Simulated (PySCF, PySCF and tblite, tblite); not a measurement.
# C6H8BrSi−: a path driven as pyramidal inversion, and NMR exchange, part 2 of 2

PySCF and tblite. Atoms count from 0.

### 8 Shieldings, saddle of leg 1: BHandHLYP/pcSseg-1

Job settings and geometry (Å):

```
{"job": {"kind": "nmr", "xc": "BHandHLYP", "basis": "pcSseg-1", "pop": false}, "charge": -1, "multiplicity": 1}
C      3.142626    -0.698543     2.193345
C      2.409068    -0.326161     1.307162
C      1.589784     0.030200     0.239638
C      0.253740    -0.247218     0.191959
C     -0.674807     0.166568    -0.881274
C     -1.563363    -0.951340    -1.392271
Si    -1.563291     1.422011     0.184111
Br    -1.141132     3.649656    -0.161800
H      3.764970    -0.968766     2.994318
H      2.042098     0.630022    -0.544497
H     -0.177987    -0.887906     0.953082
H     -0.141585     0.643626    -1.706620
H     -2.104158    -1.404621    -0.560763
H     -0.967328    -1.732254    -1.872712
H     -2.295056    -0.579549    -2.110186
H     -2.573579     1.254276     1.166509
```

Log:

```text
coarse grid: 64600 points
cycle   1  E = -3096.4332208045  dE =  6.693e-03  |g| = 7.187e-01  |ddm| = 4.006e+00
cycle   2  E = -3096.4491790292  dE = -1.596e-02  |g| = 5.048e-01  |ddm| = 1.577e+00
cycle   3  E = -3096.5077300495  dE = -5.855e-02  |g| = 1.947e-01  |ddm| = 1.059e+00
cycle   4  E = -3096.5188294439  dE = -1.110e-02  |g| = 7.087e-02  |ddm| = 3.384e-01
cycle   5  E = -3096.5200519265  dE = -1.222e-03  |g| = 2.006e-02  |ddm| = 8.196e-02
cycle   6  E = -3096.5201834815  dE = -1.316e-04  |g| = 6.072e-03  |ddm| = 3.762e-02
cycle   7  E = -3096.5202001276  dE = -1.665e-05  |g| = 2.268e-03  |ddm| = 1.662e-02
cycle   8  E = -3096.5202027930  dE = -2.665e-06  |g| = 7.174e-04  |ddm| = 7.192e-03
final grid: 135224 points
cycle   9  E = -3096.5202090917  dE = -1.925e-07  |g| = 6.678e-04  |ddm| = 3.401e-03
cycle  10  E = -3096.5202090439  dE =  4.781e-08  |g| = 8.689e-04  |ddm| = 2.093e-03
cycle  11  E = -3096.5202092415  dE = -1.976e-07  |g| = 1.350e-04  |ddm| = 1.119e-03
cycle  12  E = -3096.5202092476  dE = -6.149e-09  |g| = 5.642e-05  |ddm| = 2.447e-04
cycle  13  E = -3096.5202092503  dE = -2.681e-09  |g| = 1.976e-05  |ddm| = 3.521e-04
cycle  14  E = -3096.5202092505  dE = -1.428e-10  |g| = 3.961e-06  |ddm| = 5.996e-05
converged SCF energy = -3096.5202092505

GIAO shielding tensors (ppm)
atom      isotropic    diamagn.    paramagn.     s11        s22        s33       span
  0 C      111.540     260.580    -149.040     49.128     95.661    189.831    140.703
  1 C       85.033     253.614    -168.581    -25.777    -10.828    291.704    317.481
  2 C      123.484     256.637    -133.153     78.262    138.380    153.812     75.550
  3 C       60.214     255.038    -194.825    -69.838    115.117    135.362    205.200
  4 C      154.768     246.979     -92.212    144.794    145.578    173.932     29.138
  5 C      160.889     244.645     -83.757    133.284    164.370    185.013     51.729
  6 Si     339.770     879.380    -539.610     47.543    311.417    660.350    612.807
  7 Br    3126.408    3125.792       0.616   2519.025   2954.501   3905.697   1386.672
  8 H       29.055      34.521      -5.466     25.342     26.098     35.725     10.383
  9 H       28.745      30.961      -2.217     24.393     27.643     34.199      9.806
 10 H       27.108      33.326      -6.218     23.676     27.666     29.982      6.307
 11 H       29.357      31.707      -2.349     27.312     28.215     32.544      5.232
 12 H       32.022      30.586       1.435     27.857     30.197     38.011     10.154
 13 H       30.585      29.773       0.812     25.161     28.192     38.402     13.241
 14 H       30.600      29.049       1.551     26.614     28.711     36.475      9.860
 15 H       23.229      30.869      -7.640     18.714     22.865     28.108      9.394
```

It took 36 s on 1 thread of Arm Neoverse V1, shared host; peak memory 0.9 GiB.

In short: HOMO 0.23 eV, LUMO 4.67 eV.

### 9 Shieldings, end: BHandHLYP/pcSseg-1

Job settings and geometry (Å):

```
{"job": {"kind": "nmr", "xc": "BHandHLYP", "basis": "pcSseg-1", "pop": false}, "charge": -1, "multiplicity": 1}
C      3.114172    -1.039407     2.287664
C      2.445598    -0.522700     1.428508
C      1.678074     0.057402     0.410904
C      0.417492    -0.323861     0.124809
C     -0.446290     0.326298    -0.842358
C     -1.559317    -0.573953    -1.350924
Si    -1.099363     1.907743     0.170707
Br    -3.138543     2.448966    -0.983086
H      3.689027    -1.478990     3.047477
H      2.149746     0.850116    -0.159293
H     -0.034016    -1.101342     0.734221
H      0.132734     0.722860    -1.683973
H     -2.188873    -0.914594    -0.526268
H     -1.160252    -1.461000    -1.857147
H     -2.191839    -0.043482    -2.062132
H     -1.837925     1.160589     1.234218
```

Log:

```text
coarse grid: 64600 points
cycle   1  E = -3096.5497900416  dE = -2.507e-01  |g| = 6.503e-01  |ddm| = 3.931e+00
cycle   2  E = -3096.5910162658  dE = -4.123e-02  |g| = 2.612e-01  |ddm| = 1.022e+00
cycle   3  E = -3096.6022151580  dE = -1.120e-02  |g| = 9.855e-02  |ddm| = 3.350e-01
cycle   4  E = -3096.6045798523  dE = -2.365e-03  |g| = 2.994e-02  |ddm| = 1.369e-01
cycle   5  E = -3096.6048080690  dE = -2.282e-04  |g| = 9.711e-03  |ddm| = 4.188e-02
cycle   6  E = -3096.6048348639  dE = -2.679e-05  |g| = 2.796e-03  |ddm| = 1.200e-02
cycle   7  E = -3096.6048369791  dE = -2.115e-06  |g| = 1.207e-03  |ddm| = 4.359e-03
final grid: 135224 points
cycle   8  E = -3096.6047959620  dE =  1.687e-07  |g| = 1.740e-03  |ddm| = 4.054e-03
cycle   9  E = -3096.6047948760  dE =  1.086e-06  |g| = 2.739e-03  |ddm| = 3.620e-03
cycle  10  E = -3096.6047967573  dE = -1.881e-06  |g| = 1.163e-04  |ddm| = 2.125e-03
cycle  11  E = -3096.6047967627  dE = -5.432e-09  |g| = 4.386e-05  |ddm| = 2.104e-04
cycle  12  E = -3096.6047967644  dE = -1.707e-09  |g| = 2.684e-05  |ddm| = 1.726e-04
cycle  13  E = -3096.6047967647  dE = -2.738e-10  |g| = 4.143e-06  |ddm| = 5.930e-05
converged SCF energy = -3096.6047967647

GIAO shielding tensors (ppm)
atom      isotropic    diamagn.    paramagn.     s11        s22        s33       span
  0 C      111.956     259.845    -147.888     47.266     75.341    213.262    165.996
  1 C       94.410     253.459    -159.049    -11.452     -9.849    304.530    315.981
  2 C       87.870     257.059    -169.189     -9.271    117.162    155.721    164.992
  3 C       16.566     256.868    -240.302   -121.890     34.744    136.845    258.735
  4 C      145.705     248.662    -102.957    115.448    153.530    168.135     52.688
  5 C      162.980     244.632     -81.652    149.670    159.110    180.161     30.491
  6 Si     320.271     874.205    -553.934    176.864    320.116    463.833    286.969
  7 Br    2812.598    3127.540    -314.942   2415.953   2900.520   3121.320    705.367
  8 H       29.858      34.113      -4.255     25.736     25.857     37.981     12.245
  9 H       27.050      30.065      -3.015     23.287     26.308     31.555      8.268
 10 H       25.236      33.866      -8.630     20.951     24.798     29.960      9.009
 11 H       29.990      32.356      -2.366     26.340     30.027     33.604      7.263
 12 H       30.849      30.476       0.373     27.842     29.456     35.249      7.407
 13 H       30.503      30.071       0.432     25.409     28.359     37.741     12.332
 14 H       29.635      29.432       0.203     23.110     31.223     34.573     11.463
 15 H       27.019      30.227      -3.208     23.540     26.623     30.894      7.354
```

It took 34 s on 1 thread of Arm Neoverse V1, shared host; peak memory 0.9 GiB.

Key values: HOMO -1.58 eV, LUMO 3.73 eV.

### 10 Barriers, rates and exchange

Job settings and geometry (Å):

```
{"job": {"smiles": "C#C/C=C/C(C)[SiH-]Br", "charge": -1, "mult": 1, "motion": "inversion", "what": "anion", "atoms": [6], "drives": [{"terms": [["t", [15, 4, 7, 6], 0.3333333333333333], ["t", [4, 7, 15, 6], 0.3333333333333333], ["t", [7, 15, 4, 6], 0.3333333333333333]], "neg": true, "n": 8}], "study": "path", "level": {"kind": "nmr", "xc": "BHandHLYP", "basis": "pcSseg-1"}, "fields": [360, 800, 900], "first": 2, "seed": 971, "kind": "path"}, "charge": -1, "multiplicity": 1}
C      2.997309    -0.576211     2.247951
C      2.284040    -0.200692     1.352061
C      1.460193     0.198651     0.292354
C      0.222834    -0.301660     0.098194
C     -0.731318     0.138183    -0.909206
C     -1.604364    -0.994718    -1.418816
Si    -1.948926     1.437219    -0.075523
Br    -0.583014     3.376093    -0.049493
H      3.614013    -0.879256     3.041279
H      1.861172     0.955059    -0.373080
H     -0.148480    -1.044524     0.802139
H     -0.226698     0.626164    -1.750430
H     -2.145514    -1.455755    -0.590115
H     -1.015078    -1.775096    -1.911893
H     -2.342735    -0.622296    -2.130030
H     -1.701033     1.127784     1.363198
```

Log:

```text
stationary points (kcal/mol above the start)
  n  kind          group   xTB      DFT    lowest mode
  0  minimum      C1       0.00     0.00      26.0
  1  saddle       C1      35.02    53.75    -865.0
  2  minimum      C1       1.11    -0.52      17.1

GFN2-xTB energies: T/K, barrier G, reaction G (kcal/mol), k forward, k back (1/s)
 150.00    34.67     0.86   9.48e-39    1.7e-37
 200.00    34.66     0.82   5.54e-26   4.41e-25
 250.00    34.65     0.79   2.66e-18    1.3e-17
 298.15    34.64     0.75   2.51e-13   8.97e-13
 350.00    34.64     0.72   1.72e-09   4.82e-09
 400.00    34.64     0.68   9.93e-07   2.35e-06
 500.00    34.65     0.62    0.00745     0.0139

BHandHLYP/pcSseg-1 + D3(BJ) energies: T/K, barrier G, reaction G (kcal/mol), k forward, k back (1/s)
 150.00    53.40    -0.77   4.87e-66   3.67e-67
 200.00    53.39    -0.81   1.89e-46   2.48e-47
 250.00    53.38    -0.84   1.13e-34   2.07e-35
 298.15    53.37    -0.88   4.69e-27   1.07e-27
 350.00    53.37    -0.91   3.47e-21   9.32e-22
 400.00    53.37    -0.95    5.8e-17   1.76e-17
 500.00    53.38    -1.01   4.84e-11   1.75e-11
```

Barriers by level (kcal/mol; entropies in cal/(mol K)). Zero-point and thermal terms come from xTB in every row. ΔG‡ leaves symmetry out; the rate counts one path; effective ΔG‡, where given, is the barrier that would give that rate by Eyring's equation alone:

| level | ΔE‡ | with zero-point | ΔH‡ | ΔS‡ | ΔG‡ (298 K) | ΔE of reaction | k at 298 K (1/s) | effective ΔG‡ |
| --- | --- | --- | --- | --- | --- | --- | --- | --- |
| GFN2-xTB | 35.02 | 34.69 | 34.65 | 0.0 | 34.64 | 1.11 | 2.5e-13 | 34.64 |
| BHandHLYP/pcSseg-1 + D3(BJ) | 53.75 | 53.42 | 53.38 | 0.0 | 53.37 | -0.52 | 4.7e-27 | 53.37 |

Sites that the driver pairs across this motion, and where their lines would merge (no couplings; faster rotations or exchange between molecules can average them sooner):

| nucleus | sites: shielding (ppm) | proton frequency (MHz) | spread (Hz) | coalescence (K) | lines at 298 K |
| --- | --- | --- | --- | --- | --- |
| 29Si | Si6: 304.7; Si6 (end): 320.3 | 900 | 2788 | above 800 | – |
| 13C | C2: 97.1; C2 (end): 87.9 | 900 | 2078 | above 800 | – |
| 13C | C3: 13.5; C3 (end): 16.6 | 900 | 689 | above 800 | – |
| 13C | C1: 91.8; C1 (end): 94.4 | 900 | 584 | above 800 | – |
| 1H | H12, H13, H14: 30.93; H12, H13, H14 (end): 30.33 | 900 | 538 | above 800 | – |
| 1H | H11: 30.46; H11 (end): 29.99 | 900 | 428 | above 800 | – |
| 13C | C0: 113.8; C0 (end): 112.0 | 900 | 406 | above 800 | – |
| 13C | C4: 146.8; C4 (end): 145.7 | 900 | 249 | above 800 | – |

Rows that set an atom against itself at the end compare its shielding in the two forms.

### 11 What came out

What follows sums up all 2 parts.

```
                               quantity                               value
  barrier (BHandHLYP/pcSseg-1 + D3(BJ))  ΔE‡ 53.8, ΔG‡(298 K) 53.4 kcal/mol
                     barrier (GFN2-xTB)                   ΔE‡ 35.0 kcal/mol
                          rate at 298 K                         4.7e-27 s⁻¹
                        end of the path        -0.5 kcal/mol from the start
stages that failed or stayed incomplete                                   1
```

In words: The barrier is 53.8 kcal/mol at the DFT level (xTB: 35.0); with thermal terms and the count of paths the DFT value gives a rate of 4.7e-27 s⁻¹ at 298 K. An error of 1.4 kcal/mol changes that rate tenfold. It was not proven that each saddle links the two ends. The moving atom is hydrogen and the barrier is narrow, so tunnelling, which is left out, should speed the exchange.
